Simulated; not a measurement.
# Ba2CdB2: a trial structure relaxed, part 2 of 2

Where does this trial cell of Ba2CdB2 go when cell and atoms are let free?

DFT PBE, scalar-relativistic, plane waves, PAW. Earlier steps stand in the parts before.

## 4. Full relaxation

The end of the coarse run is made exact in the group found at a tolerance of 0.06 Å and reduced to its primitive cell.

input.yaml reads:

```yaml
crystal:
  lattice:
    - [-2.8289647102, 2.8289647102, 4.3705868612]
    - [2.8289647102, -2.8289647102, 4.3705868612]
    - [2.8289647102, 2.8289647102, -4.3705868612]
  atoms:
    - { symbol: Ba, position: [0.75, 0.25, 0.5] }
    - { symbol: Ba, position: [0.25, 0.75, 0.5] }
    - { symbol: Cd, position: [0.0, 0.0, 0.0] }
    - { symbol: B, position: [0.4109705191, 0.4109705191, 0.0] }
    - { symbol: B, position: [0.5890294809, 0.5890294809, 0.0] }
basis:
  ecutwfc: 420
kpoints:
  mp_grid: { grid: [10, 10, 10] }
hamiltonian:
  xc: pbe
scf:
  occupations: { method: gaussian, width: 0.01 }
output:
  forces: true
  stress: true
  eigenvalues: true
  write_density: true
  write_potential: true
  elf: true
  volumetric_format: npy
relax:
  adjacent_minimum: "off"
  f_tol: 0.01
  max_steps: 80
  cell: { stress_tol: 0.05 }
```

Started as:

```bash
> dft run input.yaml --threads 1 --pin off --max-ram 2560MiB --backend cpu --events-out ev --progress --plain --runs-dir out
```

The log of the run (excerpt; [...] marks lines left out):

```text
Warning: RAYON_NUM_THREADS=1 ignored (pool sized by the plan → 1); use --threads N
[...]
Pseudopotentials: kind: paw
Pseudopotential: Ba, paw, valence charge 10, recommended cutoff 420 eV (normal), Ba.paw
Pseudopotential: Cd, paw, valence charge 20, recommended cutoff 420 eV (normal), Cd.paw
Pseudopotential: B, paw, valence charge 3, recommended cutoff 420 eV (normal), B.paw
Functional definition: PBE
[...]
Crystal: 5 atoms, lattice volume = 139.912 Å³
Basis set: ecut = 420 eV, 2751 PW (Γ), exchange–correlation on 80×80×80 points (8 copies of the dense FFT grid, shifted against one another)
Bands: 28, of which v1, the nominal top of the filled ones, is band 23 counted from 1 (22 counted from 0)
Symmetry: 16 space group operations
Space group: I4/mmm (ITA 139), of the structure as read, at distance tolerance 5.2e-5 Å
k-points: 102 of 1000
[...]
  atom   5  B      0.00000000     0.00000000     0.00308317
[...]
--- Stress (GPa, compression-positive) ---
        0.017785       0.000000       0.000000
        0.000000       0.017785       0.000000
        0.000000       0.000000       0.047895
  P = ⅓ Tr σ = 0.0278 GPa (0.278 kbar)
--- Band table (eV; the first three rows and the last of 102) ---
[... band rows left out ...]
[...]
--- Relaxed structure (1 steps of the walk, 1 accepted, 1 SCFs on fresh bases) ---
  F+E_penalty+E_count = -20463.76646398 eV   max|allowed force component| = 3.083e-3 eV/Å   (the final SCF, on the basis selected at the relaxed cell)
  cell:  # Å, volume = 139.9119 Å³
    - [-2.8289647102, 2.8289647102, 4.3705868612]
    - [2.8289647102, -2.8289647102, 4.3705868612]
    - [2.8289647102, 2.8289647102, -4.3705868612]
  atoms:
    - { symbol: Ba, position: [0.75, 0.25000000000000006, 0.5] }
    - { symbol: Ba, position: [0.25000000000000006, 0.75, 0.5] }
    - { symbol: Cd, position: [0.0, 0.0, 0.0] }
    - { symbol: B, position: [0.4109705191, 0.4109705191, 0.0] }
    - { symbol: B, position: [0.5890294809000001, 0.5890294809000001, 0.0] }
```

Wall time 25 s (1 thread of Intel Xeon 6975P-C (Granite Rapids), shared host); peak memory 0.7 GiB.

The steps of the relaxation:

```csv
step,E - E(step 1) (eV/cell),largest force component (eV/Å),pressure (GPa),volume (Å³)
1,0.0000,0.0031,0.03,139.91
2,0.0000,0.0031,0.03,139.91
```

Step 1 is the start. Step 2 repeats the geometry before it on a plane-wave basis chosen anew for that cell, so its energy need not be comparable with the rows above.

Lengths and angles in the start's conventional setting:

|  | before | after | change |
| --- | --- | --- | --- |
| a (Å) | 5.658 | 5.658 | 0.0 % |
| b (Å) | 5.658 | 5.658 | 0.0 % |
| c (Å) | 8.741 | 8.741 | 0.0 % |
| volume (Å³/atom) | 27.98 | 27.98 | 0.0 % |
| shortest distance (Å) | 1.556 | 1.556 | 0.0 % |
| space group (0.01 Å) | I4/mmm | I4/mmm | same |

Forces and stress were held to the start's 16 operations: a distortion of lower symmetry was not tested.

Axes a, b and c in the maps are those of this run's conventional cell (a, b, c = 5.658, 5.658, 8.741 Å).

Density in a lattice plane of the grid's cell (edges 5.66 and 8.74 Å, at 0.000 of the third edge), which holds Ba and Cd and B.

Ten even steps from ' ' (0.02 e/Å³) to '@' (26.64 e/Å³):
```
==::                          ::
                                
                                
                                
                                
                                
                                
                                
                                
                                
                                
                                
                                
                                
                                
                                
                                
                                
==::                          ::
@@++..                      ..++
```
Columns run along the first of these edges and rows up along the second, over one cell in 16 and 20 even steps from the bottom left corner. Atoms in the plane (fractional): Ba at (0.50, 0.75), Ba at (0.50, 0.25), Cd at (0.00, 0.00), B at (0.00, 0.41), B at (0.00, 0.59).

ELF in the same plane.

Ten even steps from ' ' (0.02) to '@' (0.94):
```
**++--::::..          ..::::--++
----::::..  ::==++==::  ..::::--
::::::..  ==%%@@@@@@%%==  ..::::
--::::  ..##@@**--**@@##..  ::::
%%##++..::%%%%..  ..%%%%::..++##
@@@@%%--..**%%**--**%%**..--%%@@
%%%%%%**..::##@@@@@@##::..**%%%%
  ..****--  ..==++==..  --****..
==++##**==..          ..==**##**
@@@@%%##++::          ::++##%%@@
==**##**==..          ..==**##++
  ..****--  ..==++==..  --****..
%%%%%%**..::##@@@@@@##::..**%%%%
@@@@%%--..**%%**--**%%**..--%%@@
%%##++..::%%%%..  ..%%%%::..++##
--::::  ..##@@**--**@@##..  ::::
::::::..  ==%%@@@@@@%%==  ..::::
----::::..  ::==++==::  ..::::--
**++--::::..          ..::::--++
@@##==::::::          ::::::==##
```
Columns run along the first of these edges and rows up along the second, over one cell in 16 and 20 even steps from the bottom left corner. Atoms in the plane (fractional): Ba at (0.50, 0.75), Ba at (0.50, 0.25), Cd at (0.00, 0.00), B at (0.00, 0.41), B at (0.00, 0.59).

Both are smooth fields of the valence electrons: close to the nuclei they are not physical.

The highest ELF values outside the cores: 0.94 beside B, off the lines to its neighbours, 1.0 Å from B; 0.93 on the B–B line, 0.8 Å from B.

## 5. Relaxation repeated from the relaxed cell

input.yaml, as its differences from that of step 4:

```diff
@@ -18,3 +18,3 @@
 scf:
-  occupations: { method: gaussian, width: 0.01 }
+  occupations: { method: gaussian, width: 0.1 }
 output:
@@ -23,6 +23,2 @@
   eigenvalues: true
-  write_density: true
-  write_potential: true
-  elf: true
-  volumetric_format: npy
 relax:
```

Started as:

```bash
> dft run input.yaml --threads 1 --pin off --max-ram 2560MiB --backend cpu --events-out ev --progress --plain --runs-dir out
```

The log of the run (excerpt; [...] marks lines left out):

```text
Warning: RAYON_NUM_THREADS=1 ignored (pool sized by the plan → 1); use --threads N
[...]
[... 5 set-up lines as earlier in the session ...]
[...]
Crystal: 5 atoms, lattice volume = 139.912 Å³
Basis set: ecut = 420 eV, 2751 PW (Γ), exchange–correlation on 80×80×80 points (8 copies of the dense FFT grid, shifted against one another)
Bands: 28, of which v1, the nominal top of the filled ones, is band 23 counted from 1 (22 counted from 0)
[... 2 set-up lines as earlier in the session ...]
k-points: 102 of 1000
[...]
  atom   5  B      0.00000000    -0.00000000     0.00453599
[...]
--- Stress (GPa, compression-positive) ---
        0.024700       0.000000       0.000000
        0.000000       0.024700       0.000000
        0.000000       0.000000       0.025451
  P = ⅓ Tr σ = 0.0250 GPa (0.250 kbar)
--- Band table (eV; the first three rows and the last of 102) ---
[... band rows left out ...]
[...]
--- Relaxed structure (1 steps of the walk, 1 accepted, 1 SCFs on fresh bases) ---
  F+E_penalty+E_count = -20463.76683987 eV   max|allowed force component| = 4.536e-3 eV/Å   (the final SCF, on the basis selected at the relaxed cell)
  cell:  # Å, volume = 139.9119 Å³
    - [-2.8289647102, 2.8289647102, 4.3705868612]
    - [2.8289647102, -2.8289647102, 4.3705868612]
    - [2.8289647102, 2.8289647102, -4.3705868612]
  atoms:
    - { symbol: Ba, position: [0.75, 0.25000000000000006, 0.5] }
    - { symbol: Ba, position: [0.25000000000000006, 0.75, 0.5] }
    - { symbol: Cd, position: [0.0, 0.0, 0.0] }
    - { symbol: B, position: [0.4109705191, 0.4109705191, 0.0] }
    - { symbol: B, position: [0.5890294809000001, 0.5890294809000001, 0.0] }
```

Wall time 24 s (1 thread of Intel Xeon 6975P-C (Granite Rapids), shared host); peak memory 0.71 GiB.

The steps of the relaxation:

| step | E - E(step 1) (eV/cell) | largest force component (eV/Å) | pressure (GPa) | volume (Å³) |
| --- | --- | --- | --- | --- |
| 1 | 0.0000 | 0.0046 | 0.02 | 139.91 |
| 2 | 0.0000 | 0.0045 | 0.02 | 139.91 |

Step 1 is the start. Step 2 repeats the geometry before it on a plane-wave basis chosen anew for that cell, so its energy need not be comparable with the rows above.

Lengths and angles in the start's conventional setting:

|  | before | after | change |
| --- | --- | --- | --- |
| a (Å) | 5.658 | 5.658 | 0.0 % |
| b (Å) | 5.658 | 5.658 | 0.0 % |
| c (Å) | 8.741 | 8.741 | 0.0 % |
| volume (Å³/atom) | 27.98 | 27.98 | 0.0 % |
| shortest distance (Å) | 1.556 | 1.556 | 0.0 % |
| space group (0.01 Å) | I4/mmm | I4/mmm | same |

Forces and stress were held to the start's 16 operations: a distortion of lower symmetry was not tested.

## 6. Changed: xc_grid 1, ecutrho_ratio 6, occupations.width 0.2

input.yaml, as its differences from that of step 5:

```diff
@@ -13,2 +13,4 @@
   ecutwfc: 420
+  xc_grid: 1
+  ecutrho_ratio: 6
 kpoints:
@@ -18,11 +20,6 @@
 scf:
-  occupations: { method: gaussian, width: 0.1 }
+  occupations: { method: gaussian, width: 0.2 }
 output:
   forces: true
+  eigenvalues: true
   stress: true
-  eigenvalues: true
-relax:
-  adjacent_minimum: "off"
-  f_tol: 0.01
-  max_steps: 80
-  cell: { stress_tol: 0.05 }
```

Started as:

```bash
> dft run input.yaml --threads 1 --pin off --max-ram 2560MiB --backend cpu --events-out ev --progress --plain --runs-dir out
```

The log of the run (excerpt; [...] marks lines left out):

```text
Warning: RAYON_NUM_THREADS=1 ignored (pool sized by the plan → 1); use --threads N
[...]
[... 5 set-up lines as earlier in the session ...]
[...]
Crystal: 5 atoms, lattice volume = 139.912 Å³
Basis set: ecut = 420 eV, 2751 PW (Γ)
Bands: 28, of which v1, the nominal top of the filled ones, is band 23 counted from 1 (22 counted from 0)
[... 2 set-up lines as earlier in the session ...]
k-points: 102 of 1000
[...]
SCF iter   1: F=—  HF=-20463.787881 eV  |F-HF|=—  |Δ(HF+E_count)|=         —  Δρ=5.50e-3  dr2=1.23e-1  ethr=1.77e-3  ⟨swp⟩=6.8  Hψ=13416  notcnv=0
[...]
SCF iter   8: F=-20463.769926 eV  HF=-20463.769926 eV  |F-HF|=1.36e-9  |Δ(HF+E_count)|=   2.47e-8  Δρ=2.42e-6  dr2=1.27e-8  ethr=2.17e-10  ⟨swp⟩=7.3  Hψ=13716  notcnv=0
[...]
SCF converged after 8 iterations
Free energy (F): -20463.769926 eV
[...]
E sigma→0 (E₀):  -20463.764413 eV
Entropy (-TS):   -0.011026 eV (-2.205 meV/atom)
Fermi energy:    8.320873 eV
[...]
--- Forces (eV/Å), atoms counted from 1 ---
  atom   1  Ba     0.00000000     0.00000000     0.00000000
  atom   2  Ba     0.00000000     0.00000000     0.00000000
  atom   3  Cd     0.00000000     0.00000000     0.00000000
  atom   4  B      0.00000000     0.00000000    -0.01053865
  atom   5  B      0.00000000     0.00000000     0.01053865
[...]
--- Stress (GPa, compression-positive) ---
        0.052595      -0.000000      -0.000000
       -0.000000       0.052595      -0.000000
        0.000000      -0.000000      -0.044270
  P = ⅓ Tr σ = 0.0203 GPa (0.203 kbar)
--- Band table (eV; the first three rows and the last of 102) ---
[... band rows left out ...]
[...]
```

It took 11 s on 1 thread of Intel Xeon 6975P-C (Granite Rapids), shared host; peak memory 0.7 GiB.

```csv
run,ending,energy change,pressure (GPa),gap (eV),force (eV/Å),cycles,time
step 5,converged,0,0.0,0.04,0.00,-,24 s
variant,converged,+0.4 meV/atom (σ→0),0.0,0.05,0.01,8,11 s
```

Changing the numerical grids and smearing hardly moves the energy: +0.4 meV/atom.

## 7. Outcome

The summary covers parts 1 to 2. Changes of volume or cell count from the first structure of part 1.

| quantity | value |
| --- | --- |
| symmetry at the end (tolerance 0.05 Å) | space group I4/mmm (No. 139) |
| conventional cell | a = 5.658 Å, b = 5.658 Å, c = 8.741 Å, α = 90.00°, β = 90.00°, γ = 90.00° |
| volume | 27.98 Å³/atom |
| energy over the elements | +0.32 eV/atom |
| gap on the mesh | 0.04 eV |

The space group I4/mmm (No. 139) is kept, and the volume per atom grows by 28.2 % from the first guess. With a positive formation energy it can't be a ground state. No finished test with a distortion of lower symmetry is shown, so the end may be a saddle point.
